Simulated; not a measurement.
# C₄H₆O with the probe H: a probe moved round a molecule

A grid of calculations on C₄H₆O (SMILES OC1=CCC1) with the probe H, to see where the energy is lowest and how it rises around there.

The runs use an electronic-structure code; UKS PBE-D4/def2-SVP.

### 1 Starting geometry

SMILES `OC1=CCC1`, 11 atoms, charge 0, spin multiplicity 1.

Atoms are counted from 1 here; the program's logs count them from 0.

Bond lengths: O1–C2 1.351 Å, O1–H6 0.975 Å, C2–C3 1.357 Å, C2–C5 1.513 Å, C3–C4 1.520 Å, C3–H7 1.098 Å, C4–C5 1.570 Å, C4–H8 1.112 Å, C4–H9 1.112 Å, C5–H10 1.112 Å, C5–H11 1.112 Å. Angles: C2–O1–H6 108.5°, O1–C2–C3 133.0°, O1–C2–C5 131.4°, C3–C2–C5 95.7°, C2–C3–C4 92.4°, C2–C3–H7 134.0°, C4–C3–H7 133.6°, C3–C4–C5 87.1°, C3–C4–H8 116.4°, C3–C4–H9 116.3°, C5–C4–H8 113.9°, C5–C4–H9 113.9°, H8–C4–H9 108.3°, C2–C5–C4 84.8°, C2–C5–H10 116.0°, C2–C5–H11 116.0°, C4–C5–H10 115.0°, C4–C5–H11 114.9° and more.

Coordinates:

```xyz
11
C4H6O
O     1.04735    1.93442   -0.20422
C     0.52060    0.70651   -0.00195
C     0.95755   -0.38761    0.67158
C    -0.28487   -1.18560    0.30991
C    -0.78089    0.08825   -0.46301
H     0.42072    2.45483   -0.73920
H     1.86038   -0.61561    1.25371
H    -0.12893   -2.07512   -0.33935
H    -0.94244   -1.48303    1.15628
H    -1.70952    0.55014   -0.06164
H    -0.89454   -0.04428   -1.56142
```

This geometry comes from a loose relaxation at PBE in a small basis, which is not shown.

### 2 Relaxing the molecule

input.yaml reads:

```yaml
crystal:
  periodic: [false, false, false]
  atoms:
    - { symbol: O, position_ang: [1.047348, 1.934424, -0.204225] }
    - { symbol: C, position_ang: [0.520597, 0.70651, -0.001948] }
    - { symbol: C, position_ang: [0.957547, -0.387611, 0.671576] }
    - { symbol: C, position_ang: [-0.28487, -1.1856, 0.309915] }
    - { symbol: C, position_ang: [-0.780885, 0.088245, -0.463007] }
    - { symbol: H, position_ang: [0.420721, 2.454832, -0.739198] }
    - { symbol: H, position_ang: [1.860377, -0.615608, 1.253708] }
    - { symbol: H, position_ang: [-0.128935, -2.075122, -0.339345] }
    - { symbol: H, position_ang: [-0.942441, -1.48303, 1.156282] }
    - { symbol: H, position_ang: [-1.709521, 0.550137, -0.061635] }
    - { symbol: H, position_ang: [-0.894538, -0.044276, -1.561422] }
basis:
  gaussian: { orbitals: def2-SVP }
hamiltonian:
  xc: pbe
  dispersion: d4
output:
  forces: true
relax:
  f_tol: 0.003
  max_steps: 120
```

The run is started by

```
$ dft run input.yaml --threads 1 --pin off --max-ram 2560MiB --backend cpu --events-out ev --progress --plain --runs-dir out
```

Log, shortened:

```text
Warning: RAYON_NUM_THREADS=1 ignored (pool sized by the plan → 1); use --threads N
[...]
Functional definition: PBE
[...]
1123 factors; their error is unknown
[...]
mean field -6278.94891499 eV, -230.7471166015 hartree, gradient 2.4e-5 eV, S^2 0.000000; 0 other end points of the search recorded, 0 dependent functions left out
[...]
reference -6278.94894331 eV, -230.7471176423 hartree; 19, 19 occupied and 81, 81 virtual orbitals, 1123 factors
relax step   1: F+E_penalty+E_count = -6279.14566351 eV  Δ(F+E_penalty+E_count) = +0.000e0 eV  max|allowed force component| = 2.568e-2 eV/Å  Δτ_max = 0.0000 Å  (29 SCF iters, accepted)
[...]
relax step   4: F+E_penalty+E_count = -6279.14577045 eV  Δ(F+E_penalty+E_count) = -1.404e-5 eV  max|allowed force component| = 4.334e-3 eV/Å  Δτ_max = 0.0026 Å  (34 SCF iters, accepted)
[...]
relax step   5: F+E_penalty+E_count = -6279.14577267 eV  Δ(F+E_penalty+E_count) = -2.222e-6 eV  max|allowed force component| = 1.933e-3 eV/Å  Δτ_max = 0.0016 Å  (34 SCF iters, accepted)
1123 factors; their error is unknown
[...]
mean field -6278.94900580 eV, -230.7471199388 hartree, gradient 2.1e-5 eV, S^2 0.000000; 1 other end points of the search recorded, 0 dependent functions left out
[...]
reference -6278.94903412 eV, -230.7471209795 hartree; 19, 19 occupied and 81, 81 virtual orbitals, 1123 factors
Total energy: -6279.14580099 eV, -230.7543520286 hartree
Atom 0 at     1.045375     1.936664    -0.200811 Å, force     0.001030    -0.000412     0.000856 eV/Å
Atom 1 at     0.520435     0.707690    -0.000252 Å, force    -0.001933     0.000920    -0.001330 eV/Å
Atom 2 at     0.958274    -0.387380     0.670850 Å, force    -0.000031    -0.000972     0.000444 eV/Å
Atom 3 at    -0.284436    -1.184846     0.310430 Å, force     0.001014    -0.000083     0.000440 eV/Å
Atom 4 at    -0.780342     0.088777    -0.462914 Å, force    -0.000301     0.000233    -0.000226 eV/Å
Atom 5 at     0.420016     2.450241    -0.743435 Å, force    -0.000258    -0.000212    -0.000224 eV/Å
Atom 6 at     1.860198    -0.618785     1.252826 Å, force     0.000099     0.000154    -0.000086 eV/Å
Atom 7 at    -0.128867    -2.073853    -0.339473 Å, force     0.000205    -0.000196     0.000049 eV/Å
Atom 8 at    -0.942250    -1.482353     1.156412 Å, force    -0.000052     0.000044     0.000062 eV/Å
Atom 9 at    -1.709344     0.549913    -0.061622 Å, force     0.000258     0.000195    -0.000123 eV/Å
Atom 10 at    -0.893659    -0.043167    -1.561310 Å, force    -0.000031     0.000329     0.000138 eV/Å
Dipole moment:    -0.291416     0.153048    -0.218828 e Å
```

Wall time 17 s (1 thread of Arm Neoverse V2, shared host); peak memory 0.18 GiB.

Step by step:

```
step  energy from step 1 (eV)  largest force component (eV/Å)
   1                   0.0000                          0.0257
   2                  -0.0001                          0.0112
   3                  -0.0001                          0.0071
   4                  -0.0001                          0.0043
   5                  -0.0001                          0.0019
```

Bonds that changed most:

```
  bond  before (Å)  after (Å)  change (Å)
 C3–C4       1.520      1.520      -0.000
 O1–H6       0.975      0.974      -0.000
 C2–C5       1.513      1.513      +0.000
 C2–C3       1.357      1.357      -0.000
 C4–H9       1.112      1.112      -0.000
C5–H11       1.112      1.112      -0.000
 C3–H7       1.098      1.098      -0.000
 C4–H8       1.112      1.112      -0.000
```

### 3 Reference: H radical by itself

input.yaml reads:

```yaml
crystal:
  periodic: [false, false, false]
  atoms:
    - { symbol: H, position_ang: [0.0, 0.0, 0.0] }
magnetization:
  spin_polarized: true
  initial_magnetization: 1
basis:
  gaussian: { orbitals: def2-SVP }
hamiltonian:
  xc: pbe
```

The run is started by

```
$ dft run input.yaml --threads 1 --pin off --max-ram 2560MiB --backend cpu --events-out ev --progress --plain --runs-dir out
```

Log:

```text
Warning: RAYON_NUM_THREADS=1 ignored (pool sized by the plan → 1); use --threads N
Engine: dft, aarch64-unknown-linux-gnu
[... 1 set-up line as earlier in the session ...]
  parameter kappa = 0.804
  parameter beta = 0.06672455060314922
  exchange = pbe_x(kappa = kappa, mu = beta*pi^2/3)
  correlation = pbe_c(beta = beta)
46 factors; their error is unknown
mean field evaluation 1: about -13.5666 eV, gradient 4.0e-1 eV
mean field evaluation 2: about -13.5686 eV, gradient 4.7e-2 eV
mean field evaluation 4: about -13.5684 eV, gradient 7.8e-5 eV
mean field -13.56837465 eV, -0.4986285714 hartree, gradient 7.3e-5 eV, S^2 0.750000; 0 other end points of the search recorded, 0 dependent functions left out
reference -13.56839860 eV, -0.4986294516 hartree; 1, 0 occupied and 4, 5 virtual orbitals, 46 factors
Total energy: -13.56839860 eV, -0.4986294516 hartree
```

Run time: 0.06 s. Hardware: 1 thread of Arm Neoverse V2, shared host; peak memory 0.055 GiB.

### 4 The grid

The probe is moved over the molecule's main plane (x and y are the axes of that plane, centred on the molecule).

The axes are (1) x of the probe's H atom: 11 values from −4.75 Å; (2) y of the probe's H atom: 11 values from −4.75 Å.

Nothing else is relaxed (molecule and probe rigid). Energies count from molecule and probe far apart, each relaxed in its own basis (no counterpoise correction). Points are written as (first, second).

The probe H moves over a plane: the molecule's main plane. The molecule is turned into the frame of its main axes, as the inputs below show.

Of the runs on the grid, 2 are shown in the steps below; the others differ only in the two coordinates.

### 5 The run at (−2.85 Å, 2.85 Å)

input.yaml reads:

```yaml
crystal:
  periodic: [false, false, false]
  atoms:
    - { symbol: O, position_ang: [-1.882006, 0.030644, 6.0e-06] }
    - { symbol: C, position_ang: [-0.531304, -0.011403, -2.1e-05] }
    - { symbol: C, position_ang: [0.362787, -1.032119, 1.1e-05] }
    - { symbol: C, position_ang: [1.547478, -0.079917, -6.0e-06] }
    - { symbol: C, position_ang: [0.503044, 1.092796, 1.0e-05] }
    - { symbol: H, position_ang: [-2.157739, 0.965121, -0.000444] }
    - { symbol: H, position_ang: [0.275153, -2.126665, 1.4e-05] }
    - { symbol: H, position_ang: [2.198715, -0.10264, 0.901263] }
    - { symbol: H, position_ang: [2.198716, -0.102723, -0.901273] }
    - { symbol: H, position_ang: [0.524254, 1.74073, -0.903571] }
    - { symbol: H, position_ang: [0.524225, 1.740605, 0.903679] }
    - { symbol: H, position_ang: [-2.85, 2.85, 0.0] }
magnetization:
  spin_polarized: true
  initial_magnetization: 1
basis:
  gaussian: { orbitals: def2-SVP }
hamiltonian:
  xc: pbe
  dispersion: d4
output:
  forces: true
```

The run is started by

```
$ dft run input.yaml --threads 1 --pin off --max-ram 2560MiB --backend cpu --events-out ev --progress --plain --runs-dir out
```

Log, shortened:

```text
Warning: RAYON_NUM_THREADS=1 ignored (pool sized by the plan → 1); use --threads N
[...]
[... 1 set-up line as earlier in the session ...]
[...]
1181 factors; their error is unknown
[...]
mean field -6292.53513062 eV, -231.2464008167 hartree, gradient 2.0e-5 eV, S^2 0.750100; 0 other end points of the search recorded, 0 dependent functions left out
[...]
reference -6292.53516710 eV, -231.2464021575 hartree; 20, 19 occupied and 85, 86 virtual orbitals, 1181 factors
Total energy: -6292.74644195 eV, -231.2541663648 hartree
Atom 0 at    -1.882006     0.030644     0.000006 Å, force     0.085715    -0.131298    -0.000071 eV/Å
Atom 1 at    -0.531304    -0.011403    -0.000021 Å, force    -0.061393     0.005122    -0.000056 eV/Å
Atom 2 at     0.362787    -1.032119     0.000011 Å, force     0.011394    -0.000899    -0.000071 eV/Å
Atom 3 at     1.547478    -0.079917    -0.000006 Å, force     0.003626    -0.001261     0.000155 eV/Å
Atom 4 at     0.503044     1.092796     0.000010 Å, force     0.004227    -0.000871    -0.000068 eV/Å
Atom 5 at    -2.157739     0.965121    -0.000444 Å, force    -0.052255     0.119734     0.000098 eV/Å
Atom 6 at     0.275153    -2.126665     0.000014 Å, force    -0.000403     0.000206     0.000065 eV/Å
Atom 7 at     2.198715    -0.102640     0.901263 Å, force     0.002183     0.000339     0.001006 eV/Å
Atom 8 at     2.198716    -0.102723    -0.901273 Å, force     0.002088     0.000603    -0.001005 eV/Å
Atom 9 at     0.524254     1.740730    -0.903571 Å, force    -0.001401     0.000071     0.000557 eV/Å
Atom 10 at     0.524225     1.740605     0.903679 Å, force    -0.001367     0.000216    -0.000606 eV/Å
Atom 11 at    -2.850000     2.850000     0.000000 Å, force     0.007585     0.008038    -0.000005 eV/Å
Dipole moment:    -0.067239     0.429389    -0.000129 e Å
```

It took 4.6 s on 1 thread of Arm Neoverse V2, shared host; peak memory 0.15 GiB.

On the map this point reads −0.7 kcal/mol.

### 6 Grid point (3.80 Å, −2.85 Å)

Edit input.yaml of step 5 so:

```diff
@@ -14,3 +14,3 @@
     - { symbol: H, position_ang: [0.524225, 1.740605, 0.903679] }
-    - { symbol: H, position_ang: [-2.85, 2.85, 0.0] }
+    - { symbol: H, position_ang: [3.8, -2.85, 0.0] }
 magnetization:
```

The run is started by

```
$ dft run input.yaml --threads 1 --pin off --max-ram 2560MiB --backend cpu --events-out ev --progress --plain --runs-dir out
```

Log, shortened:

```text
Warning: RAYON_NUM_THREADS=1 ignored (pool sized by the plan → 1); use --threads N
[...]
[... 1 set-up line as earlier in the session ...]
[...]
1181 factors; their error is unknown
[...]
mean field -6292.52265962 eV, -231.2459425160 hartree, gradient 4.2e-5 eV, S^2 0.750003; 0 other end points of the search recorded, 0 dependent functions left out
[...]
reference -6292.52269803 eV, -231.2459439274 hartree; 20, 19 occupied and 85, 86 virtual orbitals, 1181 factors
Total energy: -6292.72951141 eV, -231.2535441789 hartree
Atom 0 at    -1.882006     0.030644     0.000006 Å, force    -0.000663    -0.001510    -0.000110 eV/Å
Atom 1 at    -0.531304    -0.011403    -0.000021 Å, force     0.001258     0.003235    -0.000065 eV/Å
Atom 2 at     0.362787    -1.032119     0.000011 Å, force     0.002854    -0.001665    -0.000070 eV/Å
Atom 3 at     1.547478    -0.079917    -0.000006 Å, force    -0.000001    -0.001901     0.000155 eV/Å
Atom 4 at     0.503044     1.092796     0.000010 Å, force    -0.002689     0.002339    -0.000064 eV/Å
Atom 5 at    -2.157739     0.965121    -0.000444 Å, force     0.000398     0.000199     0.000139 eV/Å
Atom 6 at     0.275153    -2.126665     0.000014 Å, force     0.003012    -0.000578     0.000066 eV/Å
Atom 7 at     2.198715    -0.102640     0.901263 Å, force     0.001565    -0.002110    -0.001126 eV/Å
Atom 8 at     2.198716    -0.102723    -0.901273 Å, force     0.001470    -0.001846     0.001127 eV/Å
Atom 9 at     0.524254     1.740730    -0.903571 Å, force    -0.000158    -0.000521     0.000141 eV/Å
Atom 10 at     0.524225     1.740605     0.903679 Å, force    -0.000123    -0.000377    -0.000192 eV/Å
Atom 11 at     3.800000    -2.850000     0.000000 Å, force    -0.006923     0.004734    -0.000000 eV/Å
Dipole moment:    -0.043144     0.389327    -0.000140 e Å
```

It took 4.8 s on 1 thread of Arm Neoverse V2, shared host; peak memory 0.15 GiB.

That is −0.35 kcal/mol from the zero.

### 7 The map

110 points were computed, and 11 have no value (skipped by design, atoms too close, or no result). Energies in kcal/mol, from molecule and probe far apart, each relaxed in its own basis (no counterpoise correction):

```
y of the probe's H atom (Å) ↓, x of the probe's H atom (Å) →  −4.75  −3.80  −2.85  −1.90  −0.95   0.00   0.95  1.90  2.85  3.80  4.75
                                                        4.75    0.0   −0.1   −0.1   −0.2   −0.3   −0.3   −0.3  −0.3  −0.2  −0.1   0.0
                                                        3.80   −0.1   −0.3   −0.5   −0.6   −0.3    0.6    0.7  −0.1  −0.3  −0.2  −0.1
                                                        2.85   −0.3   −0.5   −0.7   −0.6    2.2   13.6   15.4   3.2  −0.2  −0.4  −0.2
                                                        1.90   −0.4    0.0    4.9   12.2   15.6  101.7  116.9  17.5   2.2  −0.2  −0.3
                                                        0.95   −0.3    3.4   72.6      –  116.4      –      –  77.7  16.5   1.7  −0.3
                                                        0.00   −0.4    4.4   75.8      –      –      –      –     –  60.5   4.4  −0.2
                                                       −0.95   −0.4    1.1   19.8   59.4  109.2      –      –  96.6  23.1   2.4  −0.2
                                                       −1.90   −0.3   −0.4    1.1    5.8   26.9      –  116.2  16.8   2.9   0.0  −0.3
                                                       −2.85   −0.1   −0.4   −0.5    0.1    5.3   32.0   17.7   2.8  −0.2  −0.4  −0.2
                                                       −3.80   −0.1   −0.1   −0.3   −0.3    0.1    1.0    0.8  −0.1  −0.3  −0.2  −0.1
                                                       −4.75    0.0   −0.1   −0.1   −0.2   −0.3   −0.3   −0.3  −0.3  −0.2  −0.1   0.0
```

On the same grid, largest force on an atom (eV/Å):

```
y of the probe's H atom (Å) ↓, x of the probe's H atom (Å) →  −4.75  −3.80  −2.85  −1.90  −0.95  0.00  0.95  1.90  2.85  3.80  4.75
                                                        4.75    0.0    0.0    0.0    0.0    0.0   0.0   0.0   0.0   0.0   0.0   0.0
                                                        3.80    0.0    0.0    0.0    0.0    0.0   0.2   0.2   0.1   0.0   0.0   0.0
                                                        2.85    0.0    0.0    0.2    0.2    0.4   1.7   1.9   0.5   0.1   0.0   0.0
                                                        1.90    0.0    0.2    2.2    3.7    1.6  12.8  12.1   1.9   0.4   0.0   0.0
                                                        0.95    0.0    0.6   11.8      –   10.8     –     –   8.0   2.0   0.3   0.0
                                                        0.00    0.0    0.7    8.3      –      –     –     –     –   6.3   0.6   0.0
                                                       −0.95    0.0    0.3    2.5    6.5   10.3     –     –  12.7   2.7   0.3   0.0
                                                       −1.90    0.0    0.0    0.3    0.8    2.8     –  10.3   1.8   0.4   0.1   0.0
                                                       −2.85    0.0    0.0    0.0    0.1    0.8   6.3   3.0   0.4   0.0   0.0   0.0
                                                       −3.80    0.0    0.0    0.0    0.0    0.1   0.3   0.2   0.0   0.0   0.0   0.0
                                                       −4.75    0.0    0.0    0.0    0.0    0.0   0.0   0.0   0.0   0.0   0.0   0.0
```

### 8 Summary of results

| quantity | value |
| --- | --- |
| lowest point | (−2.85 Å, 2.85 Å) [nearest 1 H at 2.01 Å], −0.7 kcal/mol |
| highest computed point (blank points may lie higher) | (0.95 Å, 1.90 Å), 117.6 kcal/mol above the lowest |
| largest force on an atom (eV/Å) | 0.0 at (−3.80 Å, −4.75 Å) to 12.8 at (0.00 Å, 1.90 Å); 0.2 at the lowest point |
| time for the whole task | 11 min on 1 thread, shared host |

In words: The lowest computed point is at (−2.85 Å, 2.85 Å) [nearest 1 H at 2.01 Å], −0.7 kcal/mol from molecule and probe far apart, each relaxed in its own basis (no counterpoise correction). The grid is coarse, so the true minimum lies between grid points and may sit elsewhere than the lowest one. The highest computed point, (0.95 Å, 1.90 Å) [nearest 1 C at 0.92 Å], lies 117.6 kcal/mol above the lowest. Between some neighbouring points the energy changes steeply; a change of electronic state there was not ruled out. Without a counterpoise correction the wells come out somewhat too deep.
